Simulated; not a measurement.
# HF on a two-dimensional sheet of GaSb of the honeycomb type: a line through an energy map, part 3 of 3

Aim: follow the energy of HF on a two-dimensional sheet of GaSb of the honeycomb type (2 atoms of substrate and one adsorbate in a 1 × 1 cell) along one coordinate, height of the HF axis above the plane of Ga1, with the other held at distance F3-H4 = 1.077 Å.

DFT PBE+D3(BJ), scalar-relativistic, plane waves, PAW. The steps go on from the part before.

### Step 8. Grid point (1.077 Å, 3.60 Å)

input.yaml reads:

```yaml
crystal:
  lattice:
    - [4.3491655207, 0.0, 0.0]
    - [-2.1745827604, 3.7664878262, 0.0]
    - [0.0, 0.0, 18.7051453226]
  atoms:
    - { symbol: Ga, position: [0.3333333333, 0.6666666667, 0.2515428371] }
    - { symbol: Sb, position: [0.6666666667, 0.3333333333, 0.2138449037] }
    - { symbol: F, position: [0.14297139, 0.5714862651, 0.4440032504] }
    - { symbol: H, position: [-0.14297139, 0.4285137349, 0.4440032504] }
basis:
  ecutwfc: 420
kpoints:
  mp_grid: { grid: [6, 6, 1] }
hamiltonian:
  xc: pbe
  pseudopotentials: { kind: paw, paw: { folder: soft_1 } }
  dispersion: d3bj
scf:
  occupations: { method: gaussian, width: 0.05 }
output:
  forces: true
  eigenvalues: true
  write_density: true
  write_potential: true
  elf: true
  volumetric_format: npy
efield:
  axis: 3
  dipole_correction: true
  ramp_width: 0.04
```

Started as:

```sh
$ dft run input.yaml --threads 1 --pin off --max-ram 3072MiB --backend cpu --events-out ev --progress --plain --runs-dir out
```

What it wrote:

```text
Warning: the atoms were moved onto the symmetric positions of the space group found under crystal.symmetry.tolerance 1.0e-5 (fractional; no operation is sought that the atoms, as they stand in a round, miss by more than twice it, and no atom is moved by as much as it), and the run uses the moved positions. Before a round's move an operation carried an atom to 4.96e-6 Å from where it should land, the largest such distance. Atom 2 (counting from 0) moved farthest, by 2.48e-6 Å; the longest move in fractions of the cell, of whichever atom, is 0.05 of the tolerance, in 1 round. To run the atoms as typed, lower crystal.symmetry.tolerance until the operations that they miss are no longer found, or set crystal.symmetry.detect: false (a key that needs symmetry detection or time reversal refuses this as the deck is read). The positions used, in the order of the run's atom list: position: [0.3333333333, 0.6666666666500001, 0.2515428371]; position: [0.6666666667, 0.33333333335, 0.2138449037]; position: [0.14297139, 0.571485695, 0.4440032504]; position: [-0.14297139, 0.42851430499999993, 0.4440032504]; The lattice was moved too: crystal.lattice keeps the space group found at crystal.symmetry.tolerance 1.0e-5 only nearly: the operation that it misses by the most changes a squared length by the fraction 8.48e-12. The run uses the lattice that is a stretch of the typed one, with no rotation, onto the one that keeps every operation to a double's rounding (on a very oblique basis the stretch itself rounds by more); the deck's lattice vector that moved farthest moved by 9.22e-12 Å. To run the lattice as typed, set crystal.symmetry.detect: false, as for the atoms. crystal.lattice made exact, in Å and degrees: [[4.349165520692014, 4.6106902111795796e-12, 0.0], [-2.174582760392014, 3.7664878262046106, 0.0], [0.0, 0.0, 18.7051453226]]. Pasted over the deck's crystal.lattice, beside positions in fractional coordinates, it runs the same cell (given as lengths and angles, that cell in the form's own orientation, a rigid turn of the misfit's size from the one run here, for which a checkpoint.post_process_only pass over this run's state can be refused: where this run relaxes nothing, give such a pass this deck's own crystal.lattice, as typed; behind a relaxation, as crystal.lattice, the state's own cell, identity.cell in its checkpoint.json), and a matrix so pasted ends this notice, except on a very skew basis of the lattice, where the rounding of the pasted numbers themselves can read as a misfit: the cell is then moved again, and that move is told again. The lattice as run is in this notice's lattice.as_run_ang field (Run.prep()["deck_notices"] in Python, the deck_notice line of an events file, deck_notices of dft run --dry-run=json, or deck_notices in record.json in the deck's checkpoint.write directory).
Warning: RAYON_NUM_THREADS=1 ignored (pool sized by the plan → 1); use --threads N
Engine: dft, aarch64-unknown-linux-gnu
Pseudopotentials: kind: paw
Pseudopotential: Ga, paw, valence charge 13, recommended cutoff 420 eV (normal), <dir>
Pseudopotential: Sb, paw, valence charge 15, recommended cutoff 420 eV (normal), <dir>
Pseudopotential: F, paw, valence charge 7, recommended cutoff 420 eV (normal), <dir>
Pseudopotential: H, paw, valence charge 1, recommended cutoff 420 eV (normal), <dir>
Functional definition: PBE
  parameter kappa = 0.804
  parameter beta = 0.06672455060314922
  exchange = pbe_x(kappa = kappa, mu = beta*pi^2/3)
  correlation = pbe_c(beta = beta)
Crystal: 4 atoms, lattice volume = 306.410 Å³
Basis set: ecut = 420 eV, 6021 PW (Γ), exchange–correlation on 60×60×256 points (8 copies of the dense FFT grid, shifted against one another)
Bands: 22, of which v1, the nominal top of the filled ones, is band 18 counted from 1 (17 counted from 0)
Symmetry: 2 space group operations
Space group: Cm (ITA 8), of the structure as read, at distance tolerance 6.7e-5 Å
k-points: 13 of 36 (time reversal used)
Non-local potential: Ga, projectors of the file, l = 0: 2, l = 1: 2, l = 2: 3, l = 3: 1
Non-local potential: Sb, projectors of the file, l = 0: 2, l = 1: 2, l = 2: 2, l = 3: 1
Non-local potential: F, projectors of the file, l = 0: 2, l = 1: 2, l = 2: 1
Non-local potential: H, projectors of the file, l = 0: 2, l = 1: 1
PAW form: soft (Blöchl's): semilocal exchange-correlation on the pseudo side does not see the compensation charge
PAW one-centre angular grid: Ga, 590 points (default); XC on 64 Gauss nodes
PAW one-centre angular grid: Sb, 590 points (default); XC on 64 Gauss nodes
PAW one-centre angular grid: F, 110 points (default); XC on 64 Gauss nodes
PAW one-centre angular grid: H, 110 points (default); XC on 64 Gauss nodes
Initial wavefunctions: pseudopotential atomic-orbital guess
Functional: x = pbe(κ = 0.804, μ = 0.2195149727645171), c = pbe(β = 0.06672455060314922)
SCF iter   1: F=—  HF=-11092.178772 eV  |F-HF|=—  |Δ(HF+E_count)|=         —  Δρ=3.16e-2  dr2=2.80e0  ethr=3.10e-3  p=0.000 e·Å  D=2.47e-7 V/Å  ΔV_dip=-0.00 eV  dr2_dipole=1.44e-2  V_vac-E_F(+/−)=5.46/5.46 eV  ⟨swp⟩=7.8  Hψ=1652  notcnv=0
efield: sawtooth ramp at fractional position 0.8089 (placed from the atoms, in the widest stretch of the axis that holds none; the zero of the levels goes with the place), width 0.0400; the density the first Hamiltonian is built on has a dipole p = 0.000 e·Å; the dipole correction subtracts the counter field D = 2.47e-7 V/Å, which shifts the + side's vacuum level by -0.00 eV against the − side's; the planar-averaged density in the ramp window peaks in size at 3.1e-6 e/Å³
preconditioner: auto → Resta (q_TF=auto, 1.909 Å⁻¹)  ε∞=1.7  [insulator: Δε(μ)=0.905 eV  Ē_g=12.515 eV  σ=0.050 eV  W_gap=1.00  n_scr=40 (ndim 8)  ℏωp=10.4 eV  f_vac=0.626  D(μ)=0.00/eV (n_scr^D=0)  ε∞_Penn≈1.7  vacuum switching on, ρ_ref=1.1e-2 e/Å³]
SCF iter   2: F=—  HF=-11091.508253 eV  |F-HF|=—  |Δ(HF+E_count)|=   6.71e-1  Δρ=1.96e-2  dr2=4.92e-1  ethr=3.10e-3  p=0.072 e·Å  D=4.26e-2 V/Å  ΔV_dip=-0.80 eV  dr2_dipole=9.95e-3  V_vac-E_F(+/−)=4.49/5.29 eV  ⟨swp⟩=3.0  Hψ=662  notcnv=0
SCF iter   3: F=—  HF=-11091.410786 eV  |F-HF|=—  |Δ(HF+E_count)|=   9.75e-2  Δρ=7.31e-3  dr2=1.10e-1  ethr=1.37e-3  p=0.023 e·Å  D=1.34e-2 V/Å  ΔV_dip=-0.25 eV  dr2_dipole=2.44e-3  V_vac-E_F(+/−)=4.60/4.85 eV  ⟨swp⟩=2.9  Hψ=646  notcnv=0
SCF iter   4: F=—  HF=-11091.405414 eV  |F-HF|=—  |Δ(HF+E_count)|=   5.37e-3  Δρ=3.30e-3  dr2=6.16e-2  ethr=3.06e-4  p=0.071 e·Å  D=4.18e-2 V/Å  ΔV_dip=-0.78 eV  dr2_dipole=7.71e-3  V_vac-E_F(+/−)=4.16/4.95 eV  ⟨swp⟩=3.7  Hψ=450  notcnv=0
SCF iter   5: F=—  HF=-11091.393138 eV  |F-HF|=—  |Δ(HF+E_count)|=   1.23e-2  Δρ=6.86e-4  dr2=1.59e-3  ethr=1.71e-4  p=0.046 e·Å  D=2.69e-2 V/Å  ΔV_dip=-0.50 eV  dr2_dipole=1.27e-4  V_vac-E_F(+/−)=4.20/4.71 eV  ⟨swp⟩=3.2  Hψ=513  notcnv=0
SCF iter   6: F=—  HF=-11091.393323 eV  |F-HF|=—  |Δ(HF+E_count)|=   1.85e-4  Δρ=2.01e-4  dr2=9.29e-5  ethr=4.42e-6  p=0.043 e·Å  D=2.53e-2 V/Å  ΔV_dip=-0.47 eV  dr2_dipole=6.84e-7  V_vac-E_F(+/−)=4.20/4.67 eV  ⟨swp⟩=2.2  Hψ=429  notcnv=0
SCF iter   7: F=—  HF=-11091.393451 eV  |F-HF|=—  |Δ(HF+E_count)|=   1.28e-4  Δρ=5.60e-5  dr2=7.53e-6  ethr=2.58e-7  p=0.043 e·Å  D=2.53e-2 V/Å  ΔV_dip=-0.47 eV  dr2_dipole=1.20e-7  V_vac-E_F(+/−)=4.20/4.67 eV  ⟨swp⟩=2.0  Hψ=442  notcnv=0
SCF iter   8: F=—  HF=-11091.393454 eV  |F-HF|=—  |Δ(HF+E_count)|=   2.61e-6  Δρ=1.69e-5  dr2=7.81e-7  ethr=2.09e-8  p=0.043 e·Å  D=2.52e-2 V/Å  ΔV_dip=-0.47 eV  dr2_dipole=5.28e-9  V_vac-E_F(+/−)=4.20/4.67 eV  ⟨swp⟩=2.0  Hψ=440  notcnv=0
SCF iter   9: F=—  HF=-11091.393454 eV  |F-HF|=—  |Δ(HF+E_count)|=   5.73e-7  Δρ=5.63e-6  dr2=1.01e-7  ethr=2.78e-10  p=0.043 e·Å  D=2.52e-2 V/Å  ΔV_dip=-0.47 eV  dr2_dipole=5.24e-11  V_vac-E_F(+/−)=4.20/4.67 eV  ⟨swp⟩=13.1  Hψ=2666  notcnv=0
SCF iter  10: F=-11091.393454 eV  HF=-11091.393454 eV  |F-HF|=2.56e-9  |Δ(HF+E_count)|=   1.25e-7  Δρ=1.24e-6  dr2=4.87e-9  ethr=2.78e-10  p=0.043 e·Å  D=2.52e-2 V/Å  ΔV_dip=-0.47 eV  dr2_dipole=2.02e-11  V_vac-E_F(+/−)=4.20/4.67 eV  ⟨swp⟩=10.9  Hψ=2033  notcnv=0
SCF 1 converged in 10 iterations: F = -11091.393454 eV  dr2 = 4.87e-9
WARN: The output density's exchange-correlation potential varies sharply where the density is thin. Do not read a vacuum level from v_tot or v_xc, or from such a field of the output density. On a cell that repeats whose density bears no net charge and no dipole along the vacuum's axis use v_es (v_loc + v_h of the components); under efield.dipole_correction with no amplitude use v_es + v_field, which holds any external_charges[].barrier, or the levels of the report's work_function block, which leave it out; under a non-zero efield.amplitude the vacuum is tilted and has no level; on a cell that repeats and bears such a dipole with no correction it is tilted too, and efield.dipole_correction with no amplitude gives each side of its ramp a level where efield: is served; in a cell that repeats whose density bears a net charge (total_charge, or a fill off its count) it is curved and has none; of a slab under crystal.periodic whose density bears no net charge use v_es, which has a level on each side, short of where the two are joined; of another it falls or rises all the way out and has none; of a slab beside external_charges read slab_vacuum_level instead, which it has where they leave it neutral. The grid or the basis barely resolves most such structure, and the values can differ between equally converged runs; as a rule a tighter scf.convergence.dr2_threshold does not remove it. Where the density itself ripples (under the LDA too) a higher basis.ecutwfc lessens it. The files hold the spikes' plane waves up to the density's cutoff. Files: v_tot_of_output_density and the like, and their columns of v_z.tsv (output.write_potential); v_xc_of_output_density and the like, and their columns of v_comp_z.tsv (output.write_potential_components). Measured: with its Gaussian average of σ = 0.25 Å subtracted twice, the exchange-correlation potential is over 0.1 eV at 447 of the grid points where the equally averaged density (valence and model cores) is under 1e-3 e/Å³, and 1.24 eV at the most among them, at an averaged density of 8.5e-4 e/Å³. The input density's (outcome.potential() and, of a run that writes arrays, v_tot and v_xc) is over 0.1 eV, so measured, at 427 points of its own thin density, 1.24 eV at the most. See output.write_potential in the manual, Limitations
SCF converged after 10 iterations
Free energy (F): -11091.393454 eV
Harris-Foulkes:  -11091.393454 eV  (|F-HF|=2.56e-9)
Internal energy: -11091.393454 eV  (E = F + TS)
E sigma→0 (E₀):  -11091.393454 eV
Fermi energy:    -1.750478 eV
Dipole field:    D = 0.025190 V/Å  (p = 0.042655 e·Å, saw-weighted, corrected)
Work function:   Φ+ = 4.2001 eV   Φ− = 4.6712 eV
Levels:          The Fermi level and band energies are counted from a zero that moves with the ramp; work functions are not
--- Per-component energies (eV) ---
  E_band       = -621.926508
  E_kinetic    = 479.195248
  E_local      = -15622.721666  (includes V_loc(G=0)·N_el)
  E_nonlocal   = 382.152121
  E_hartree    = 7611.755267
  E_xc         = -244.581149
  E_vxc        = -252.130736  (∫ρ·V_xc dr)
  E_paw        = -6737.780157  (= ΣΔE_a)
  E_vpaw       = -832.786631  (= ΣTr[D̂ρ^β])
  E_aug_tail   = 0.000014  (compensation charges beyond the density's cutoff)
  E_efield     = 0.000537  (sawtooth field / dipole correction)
  E_vefield    = 0.854621  (∫n·V_field dr)
  E_ewald      = 3040.912759
  E_disp       = -0.326429  (pairwise vdW)
  E_smearing   = -0.000000  (= −TS)
  E_closure    = 0.000000  (closes the sum)
  Σ components = -11091.393454   (vs F -11091.393454, Δ=0.00e0)
--- Forces (eV/Å), atoms counted from 1 ---
  atom   1  Ga    -0.00767048    -0.00442855     0.06830219
  atom   2  Sb    -0.00056656    -0.00032710     0.00897229
  atom   3  F     -4.01611524    -2.31870522    -0.02156966
  atom   4  H      4.02433713     2.32345213    -0.05569056
  max |Σ_I F_I| component: 1.51e-5 eV/Å
--- Band table (eV; the first three rows and the last of 13) ---
  k-point 0: bands = ["-30.2468", "-30.2465", "-30.2071", "-30.2038", "-30.2038", "-26.8390", "-16.7799", "-16.7241", "-16.7239", "-16.6597", "-16.6596", "-12.1457", "-10.3870", "-7.1672", "-7.0581", "-4.7169", "-2.2150", "-2.2137", "-1.2886", "-0.4371", "1.3371", "2.0109"]
  k-point 1: bands = ["-30.2470", "-30.2455", "-30.2064", "-30.2041", "-30.2038", "-26.8376", "-16.7752", "-16.7280", "-16.7242", "-16.6621", "-16.6551", "-11.9003", "-10.4063", "-7.1593", "-7.0885", "-5.1646", "-3.5594", "-2.6575", "-0.1781", "0.0168", "1.3315", "2.1732"]
  k-point 2: bands = ["-30.2475", "-30.2435", "-30.2051", "-30.2047", "-30.2037", "-26.8346", "-16.7655", "-16.7363", "-16.7248", "-16.6671", "-16.6458", "-11.2371", "-10.4447", "-7.1672", "-7.1458", "-6.8963", "-3.2972", "-3.2878", "-0.4120", "0.3400", "0.8729", "3.0384"]
  k-point 12: bands = ["-30.2475", "-30.2427", "-30.2054", "-30.2041", "-30.2037", "-26.8315", "-16.7602", "-16.7408", "-16.7252", "-16.6698", "-16.6409", "-10.7025", "-10.5531", "-7.9468", "-7.1130", "-7.0967", "-3.5498", "-2.8133", "-0.8999", "0.1193", "1.4441", "3.6639"]
```

Run time: 13 s. Hardware: 1 thread of Arm Neoverse V1, shared host; peak memory 0.45 GiB.

This gives gap on the mesh 0.93 eV; ionisation potential 4.66 eV (top face), 5.13 eV (bottom face); electron affinity 3.74 eV (top face), 4.21 eV (bottom face); dipole along +c 0.043 e·Å per cell.

Plane-averaged electrostatic potential energy of an electron across the slab, counted from the valence-band top:

(z (Å), V (eV)): (0.00, 5.13), (0.29, 5.13), (0.58, 5.13), (0.88, 5.12), (1.17, 5.11), (1.46, 5.08), (1.75, 5.02), (2.05, 4.88), (2.34, 4.59), (2.63, 3.96), (2.92, 2.63), (3.21, -0.31), (3.51, -3.84), (3.80, -6.71), (4.09, -7.83), (4.38, -5.71), (4.68, -2.25), (4.97, 0.10), (5.26, 0.54), (5.55, 1.72), (5.85, 3.28), (6.14, 4.00), (6.43, 4.34), (6.72, 4.49), (7.01, 4.51), (7.31, 4.37), (7.60, 3.83), (7.89, 1.43), (8.18, -1.06), (8.48, -0.78), (8.77, 1.90), (9.06, 4.02), (9.35, 4.44), (9.64, 4.59), (9.94, 4.64), (10.23, 4.65), (10.52, 4.66), (10.81, 4.66), (11.11, 4.66), (11.40, 4.66), (11.69, 4.66), (11.98, 4.66), (12.28, 4.66), (12.57, 4.66), (12.86, 4.66), (13.15, 4.66), (13.44, 4.66), (13.74, 4.66), (14.03, 4.66)

The maps below are laid out on this run's own conventional cell (a, b, c = 7.533, 4.349, 18.705 Å).

Density in a lattice plane of the grid's cell (edges 7.53 and 18.71 Å, at 0.000 of the third edge), which holds Ga and Sb and F and H.

Ten even steps from ' ' (0.00 e/Å³) to '@' (23.63 e/Å³):
```
                    
                    
                    
                    
                    
                    
                    
                    
                    
                    
          ..==      
                    
                    
                    
            ..@@    
      --..          
                    
                    
                    
                    
```
Columns run along the first of these edges and rows up along the second, over one cell in 10 and 20 even steps from the bottom left corner. Atoms in the plane (fractional): Ga at (0.67, 0.25), Sb at (0.33, 0.21), F at (0.57, 0.44), H at (0.43, 0.44).

ELF in the same plane.

Ten even steps from '0' (0.00) to '9' (0.98):
```
0000000000
0000000000
0000000000
0000000000
0000000000
0000000000
0000000000
0000000000
0000000000
0000135100
0003977400
0000347200
0001000000
0035552230
0142361031
0240162220
0176761000
0046620000
0001100000
0000000000
```
Columns run along the first of these edges and rows up along the second, over one cell in 10 and 20 even steps from the bottom left corner. Atoms in the plane (fractional): Ga at (0.67, 0.25), Sb at (0.33, 0.21), F at (0.57, 0.44), H at (0.43, 0.44).

Both are smooth fields of the valence electrons: close to the nuclei they are not physical.

Maxima of ELF outside the ion cores: 0.99 at H; 0.85 beside F, off the lines to its neighbours, 0.6 Å from F; 0.82 beside Sb, off the lines to its neighbours, 1.6 Å from Sb.

### Step 9. Results

This closing draws on all 3 parts.

| height of the HF axis above the plane of Ga1 (Å) | step | energy (eV) | slope (eV per Å) |
| --- | --- | --- | --- |
| 1.12 | 3 | 8.44 | −37.9 |
| 1.44 | – | 1.97 | −9.3 |
| 1.76 | 4 | 0.39 | −2.2 |
| 2.08 | 5 | 0.043 | −0.4 |
| 2.60 | 6 | 0.00 | 0.1 |
| 3.00 | 7 | 0.042 | 0.1 |
| 3.60 | 8 | 0.10 | 0.1 |

Energies count from the lowest point of the line. Rows without a step come from runs not printed here or follow by symmetry. Slopes come from the forces (and the stress, where the cell changes), not from differences of energies.

Along the line the energy is lowest at 2.60 Å. The highest point computed, at 1.12 Å, lies 8.44 eV above the lowest. This is one cut through a surface in two coordinates; the map's lowest point lies off it. The runs have no spin polarisation; an open-shell atom or a torn bond's fragment regains its moment more than about 2.3 Å from its partners, so points where that holds lie too high, by up to some tenths of an eV; an intact closed-shell molecule is not affected. Spin-orbit coupling is left out, which matters for the bands of Sb. Where forces pass 15 eV/Å atoms stand far too close, the PAW spheres overlap strongly and those numbers are rough.
